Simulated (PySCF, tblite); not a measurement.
# C2H6BrF3Si2: geometry, infrared bands and NMR shifts

Aim: predict the infrared bands and NMR shifts of C2H6BrF3Si2 (`FC(F)(F)[C@H](Br)[SiH2][SiH3]`).

Computed with tblite 0.8.0 and PySCF 2.14.0, with density-fitted response routines of our own, on a single molecule in the gas phase. Atoms count from 0, in the outputs and in this text.

## 1. The starting structure

14 atoms, charge 0, multiplicity 1; geometry from: force field or distance geometry start.

Bonds of the start (Å): F0–C1 1.38, C1–F2 1.39, C1–F3 1.35, C1–C4 1.53, C4–Br5 1.91, C4–Si6 1.88, Si6–Si7 2.23, C4–H8 1.12, Si6–H9 1.47, Si6–H10 1.46, Si7–H11 1.46, Si7–H12 1.47, Si7–H13 1.47.

## 2. Optimising the geometry with GFN2-xTB

Job settings and geometry (Å):

```
{"job": {"kind": "relax", "xc": "GFN2-xTB", "basis": "xTB"}, "charge": 0, "multiplicity": 1}
F     -2.431500     0.709900     0.793700
C     -2.141300     0.010200    -0.361000
F     -1.770100     0.953900    -1.304600
F     -3.144500    -0.762100    -0.840800
C     -0.848900    -0.752000    -0.051300
Br    -1.106000    -1.939500     1.421500
Si     0.362000     0.577200     0.494100
Si     2.474100     0.021600     0.057100
H     -0.466100    -1.276800    -0.964200
H      0.238800     0.834900     1.937300
H      0.067400     1.837100    -0.189900
H      3.162200    -0.385500     1.278500
H      2.504300    -1.052600    -0.942500
H      3.099000     1.223400    -0.510000
```

On the command line:

```console
$ OMP_NUM_THREADS=1 python probes_run.py task.json out
```

One launch serves the whole session: the jobs run in the order shown.

The program printed:

```text
step      E/eV     max force
  0    -790.71070    1.874
  1    -790.92337    1.280
  2    -791.06316    1.059
  3    -791.10353    0.762
  4    -791.15777    0.555
  5    -791.17480    0.465
  6    -791.20462    0.574
  7    -791.22381    0.397
  8    -791.24256    0.330
  9    -791.25638    0.328
 10    -791.26993    0.412
 11    -791.28067    0.278
 12    -791.28713    0.207
 13    -791.29120    0.174
 14    -791.29385    0.186
 15    -791.29545    0.116
 16    -791.29668    0.120
 17    -791.29796    0.140
 18    -791.29966    0.145
 19    -791.30142    0.130
 20    -791.30266    0.104
 21    -791.30352    0.088
 22    -791.30451    0.103
 23    -791.30579    0.139
 24    -791.30710    0.113
 25    -791.30790    0.061
 26    -791.30824    0.041
 27    -791.30849    0.046
 28    -791.30887    0.063
 29    -791.30943    0.073
 30    -791.31009    0.084
 31    -791.31073    0.073
 32    -791.31135    0.067
 33    -791.31205    0.078
 34    -791.31282    0.078
 35    -791.31356    0.080
 36    -791.31425    0.066
 37    -791.31496    0.073
 38    -791.31573    0.098
 39    -791.31652    0.083
 40    -791.31726    0.073
 41    -791.31794    0.079
 42    -791.31853    0.066
 43    -791.31901    0.062
 44    -791.31934    0.044
 45    -791.31961    0.043
 46    -791.31994    0.050
 47    -791.32048    0.066
 48    -791.32127    0.080
 49    -791.32212    0.086
 50    -791.32274    0.064
 51    -791.32310    0.041
 52    -791.32334    0.040
 53    -791.32366    0.048
 54    -791.32420    0.088
 55    -791.32491    0.108
 56    -791.32563    0.083
 57    -791.32621    0.063
 58    -791.32671    0.067
 59    -791.32729    0.085
 60    -791.32807    0.114
 61    -791.32897    0.092
 62    -791.32992    0.080
 63    -791.33095    0.087
 64    -791.33223    0.106
 65    -791.33357    0.106
 66    -791.33479    0.069
 67    -791.33560    0.075
 68    -791.33616    0.078
 69    -791.33663    0.080
 70    -791.33712    0.047
 71    -791.33759    0.048
 72    -791.33785    0.053
 73    -791.33847    0.069
 74    -791.33898    0.056
 75    -791.33932    0.035
 76    -791.33948    0.032
 77    -791.33962    0.032
 78    -791.33981    0.034
 79    -791.34011    0.041
 80    -791.34039    0.034
 81    -791.34052    0.017
 82    -791.34056    0.015
 83    -791.34059    0.016
 84    -791.34062    0.014
 85    -791.34070    0.019
 86    -791.34077    0.017
 87    -791.34081    0.011
 88    -791.34083    0.007
```

Relaxation path: (not every step is listed)

```csv
step,energy from step 0 (eV),largest force (eV/Å)
0,0.0000,1.8738
1,-0.2127,1.2804
2,-0.3525,1.0591
3,-0.3928,0.7619
4,-0.4471,0.5550
5,-0.4641,0.4646
6,-0.4939,0.5738
7,-0.5131,0.3972
8,-0.5319,0.3302
15,-0.5847,0.1156
22,-0.5938,0.1028
29,-0.5987,0.0732
36,-0.6036,0.0660
43,-0.6083,0.0623
50,-0.6120,0.0642
57,-0.6155,0.0635
64,-0.6215,0.1057
71,-0.6269,0.0478
78,-0.6291,0.0341
83,-0.6299,0.0158
84,-0.6299,0.0142
85,-0.6300,0.0190
86,-0.6301,0.0168
87,-0.6301,0.0110
88,-0.6301,0.0073
```

Close pairs (by a distance rule), those that changed most:

```csv
bond,before (Å),after (Å),change (Å)
Si6–Si7,2.227,2.319,+0.092
C4–Si6,1.879,1.936,+0.057
F0–C1,1.381,1.339,-0.042
C4–Br5,1.909,1.947,+0.038
C1–F2,1.385,1.349,-0.036
C1–C4,1.532,1.497,-0.035
C4–H8,1.120,1.090,-0.030
C1–F3,1.354,1.342,-0.012
```

The next job starts from the end point, and lists it.

## 3. Harmonic vibrations with GFN2-xTB

Job settings and geometry (Å):

```
{"job": {"kind": "ir", "xc": "GFN2-xTB", "basis": "xTB"}, "charge": 0, "multiplicity": 1}
F     -2.575465     0.435181     1.001880
C     -2.207932    -0.036006    -0.196178
F     -2.363335     0.983588    -1.065260
F     -3.122075    -0.955309    -0.541942
C     -0.795964    -0.531716    -0.225975
Br    -0.650084    -2.046785     0.988744
Si     0.451835     0.838015     0.334086
Si     2.572719    -0.088126     0.183835
H     -0.604466    -0.912435    -1.229445
H     -0.012045     1.187552     1.678553
H      0.135742     1.966192    -0.548115
H      3.032685    -0.595077     1.475839
H      2.632206    -1.193996    -0.777726
H      3.505502     0.948449    -0.260386
```

The program printed:

```text
mode    cm-1     km/mol
  1      31.3      0.31
  2      34.3      0.16
  3      48.2      0.09
  4      74.9      1.04
  5     116.9      4.71
  6     146.1      4.48
  7     163.8      5.23
  8     290.5     10.72
  9     310.6     21.35
 10     357.8     44.31
 11     445.0     13.14
 12     464.5     15.18
 13     468.9     20.77
 14     477.0      7.90
 15     493.1      1.20
 16     574.7     12.18
 17     585.5     73.01
 18     680.2     78.68
 19     701.4    498.80
 20     753.6    295.34
 21     771.3     89.37
 22     787.1    112.27
 23     793.0    117.23
 24     803.6     99.84
 25     859.8     28.96
 26    1020.7    190.23
 27    1040.5    234.44
 28    1114.6     44.22
 29    1189.8    167.76
 30    1223.0    125.23
 31    2231.5    142.27
 32    2242.6    132.07
 33    2261.7    343.33
 34    2269.1    123.27
 35    2276.3    424.61
 36    2971.4     10.05
```

Which atoms move in the most intense modes:

```csv
cm⁻¹,km/mol,atoms
701,498.8,"H9 47 %, H10 13 %, C4 11 %"
754,295.3,C4 37 %
1021,190.2,"C1 53 %, H8 17 %"
1040,234.4,"C1 73 %, F2 14 %"
1190,167.8,"C1 65 %, H8 17 %"
2232,142.3,H12 93 %
2262,343.3,H13 87 %
2276,424.6,"H11 79 %, H9 11 %"
```

## 4. NMR shieldings: PBE0/pcSseg-1

The job, as its differences from that of step 3:

```diff
@@ -1,2 +1,2 @@
-{"job": {"kind": "ir", "xc": "GFN2-xTB", "basis": "xTB"}, "charge": 0, "multiplicity": 1}
+{"job": {"kind": "nmr", "xc": "PBE0", "basis": "pcSseg-1"}, "charge": 0, "multiplicity": 1}
 F     -2.575465     0.435181     1.001880
```

With the program's defaults for keys left out, this is: GIAO PBE0/pcSseg-1 NMR shielding, non-relativistic, gas phase.

The program printed:

```text
coarse grid: 61248 points
cycle   1  E = -3531.1145720695  dE = -3.261e-01  |g| = 1.098e+00  |ddm| = 3.425e+00
cycle   2  E = -3530.9796669800  dE =  1.349e-01  |g| = 1.355e+00  |ddm| = 1.123e+00
cycle   3  E = -3531.2441875352  dE = -2.645e-01  |g| = 2.050e-01  |ddm| = 7.705e-01
cycle   4  E = -3531.2495625744  dE = -5.375e-03  |g| = 6.856e-02  |ddm| = 1.555e-01
cycle   5  E = -3531.2503465882  dE = -7.840e-04  |g| = 1.882e-02  |ddm| = 6.864e-02
cycle   6  E = -3531.2504385819  dE = -9.199e-05  |g| = 2.561e-03  |ddm| = 2.018e-02
cycle   7  E = -3531.2504399957  dE = -1.414e-06  |g| = 7.600e-04  |ddm| = 3.203e-03
final grid: 126392 points
cycle   8  E = -3531.2504000163  dE =  4.536e-09  |g| = 1.045e-03  |ddm| = 2.121e-03
cycle   9  E = -3531.2503998588  dE =  1.575e-07  |g| = 1.504e-03  |ddm| = 1.451e-03
cycle  10  E = -3531.2504001706  dE = -3.118e-07  |g| = 7.894e-05  |ddm| = 8.185e-04
cycle  11  E = -3531.2504001717  dE = -1.057e-09  |g| = 9.377e-06  |ddm| = 8.325e-05
cycle  12  E = -3531.2504001717  dE = -1.273e-11  |g| = 3.153e-06  |ddm| = 1.144e-05
converged SCF energy = -3531.2504001717

GIAO shielding tensors (ppm)
atom      isotropic    diamagn.    paramagn.     s11        s22        s33       span
  0 F      257.177     473.308    -216.131    173.641    262.460    335.430    161.789
  1 C       51.286     243.070    -191.784     43.587     51.751     58.520     14.934
  2 F      249.649     474.054    -224.404    160.561    251.914    336.472    175.910
  3 F      245.726     469.912    -224.186    162.651    236.382    338.146    175.494
  4 C      143.944     252.314    -108.369    120.878    147.685    163.270     42.391
  5 Br    2252.409    3122.392    -869.982   1850.762   1915.635   2990.831   1140.069
  6 Si     411.955     880.112    -468.157    377.807    401.283    456.776     78.969
  7 Si     466.400     879.547    -413.147    449.074    471.652    478.475     29.402
  8 H       28.209      31.233      -3.023     24.049     26.759     33.821      9.771
  9 H       27.346      29.047      -1.701     23.572     27.017     31.449      7.877
 10 H       27.210      29.368      -2.158     22.028     26.436     33.167     11.139
 11 H       28.026      28.385      -0.358     24.162     26.443     33.475      9.313
 12 H       28.137      28.940      -0.802     24.123     27.452     32.836      8.713
 13 H       28.209      28.255      -0.046     24.493     25.397     34.736     10.243
```

Run time: 69 s. Hardware: 1 thread of Arm Neoverse N1, shared host; peak memory 1 GiB.

Shifts follow as δ = σ(reference) − σ, with reference shieldings (ppm) from runs at the same level and on the same kind of geometry: 1H TMS 31.72, 13C TMS 186.9, 29Si TMS 349.2, 19F CFCl3 170.9, 79Br HBr 2622. The references are single molecules in the gas phase, so shifts against H2O, NH3, PH3, H3PO4 or CFCl3 are not on the usual liquid scales and can be off by tens of ppm. Atoms listed in one row are averaged.

```csv
atoms,environment,σ (ppm),δ (ppm),δ scaled to CDCl3
C1,CF3 carbon,51.3,135.6,130.5
C4,sp3 CH bonded to Br and Si,143.9,43.0,25.2
H10,"hydrogen on a silicon bonded to C, Si",27.21,4.51,–
H9,"hydrogen on a silicon bonded to C, Si",27.35,4.37,–
"H11, H12, H13",hydrogen on a silicon bonded to Si,28.12,3.59,–
H8,hydrogen on an sp3 CH bonded to Br and Si,28.21,3.51,3.41
"F0, F2, F3",fluorine of a CF3 group,250.9,-79.9,–
Br5,bromine bonded to C,2252,370,–
Si6,"silicon bonded to C, Si, 2 H",412.0,-62.8,–
Si7,"silicon bonded to Si, 3 H",466.4,-117.2,–
```

The scaled column applies a straight-line fit of computed shieldings to shifts measured in CDCl3, with any fitted terms for Cl, Br or S neighbours, and one for carbons that bear F (root-mean-square error 0.16 ppm for H, 1.9 ppm for C).

The run also stored atomic charges by several schemes (e):

```csv
atoms,Mulliken,IAO,Hirshfeld,ESP fit
"F0, F2, F3",-0.26,-0.28,-0.09,-0.17
C1,0.86,0.80,0.24,0.64
C4,-0.58,-0.45,-0.12,-0.87
Br5,-0.09,-0.02,0.00,0.05
Si6,0.37,0.45,0.23,0.32
Si7,0.19,0.29,0.22,0.20
```

Mayer bond orders: F0–C1 1.00, C1–F2 0.98, C1–F3 1.02, C1–C4 0.96, C4–Br5 1.02, C4–Si6 0.75, Si6–Si7 0.90.

## 5. Summary of results

```
                                                                 quantity                       value
                                strongest single infrared mode (GFN2-xTB)        701 cm⁻¹, 499 km/mol
                                             zero-point energy (GFN2-xTB)               44.4 kcal/mol
                                   13C shifts against TMS (PBE0/pcSseg-1)             135.6, 43.0 ppm
   1H shifts against TMS (PBE0/pcSseg-1, means over atoms taken as alike)  4.51, 4.37, 3.59, 3.51 ppm
19F shifts against CFCl3 (PBE0/pcSseg-1, means over atoms taken as alike)                   -79.9 ppm
                                  79Br shifts against HBr (PBE0/pcSseg-1)                     370 ppm
                                  29Si shifts against TMS (PBE0/pcSseg-1)           -62.8, -117.2 ppm
```

Over 88 steps the energy fell by 0.630 eV; of the close pairs, Si6–Si7 changed most, 2.227 to 2.319 Å. No mode is imaginary among the 36: a minimum at this level. The strongest single mode, at 701 cm⁻¹, has its largest shares on H9, H10 and C4 (the list is cut at 3 atoms). GFN2-xTB is a fitted tight-binding method: band positions and strengths are rough. Its intensities can rank the bands wrongly. C4 stands next to heavy halogen, whose spin-orbit shielding this run leaves out, so the computed shift lies too far downfield, most of all for carbon beside Br or I. At PBE0/pcSseg-1: The largest span, 1140 ppm, is at Br5, where the paramagnetic term is -870 ppm. Spin-orbit coupling is left out, which matters for shieldings and couplings at and beside the heavy atoms.
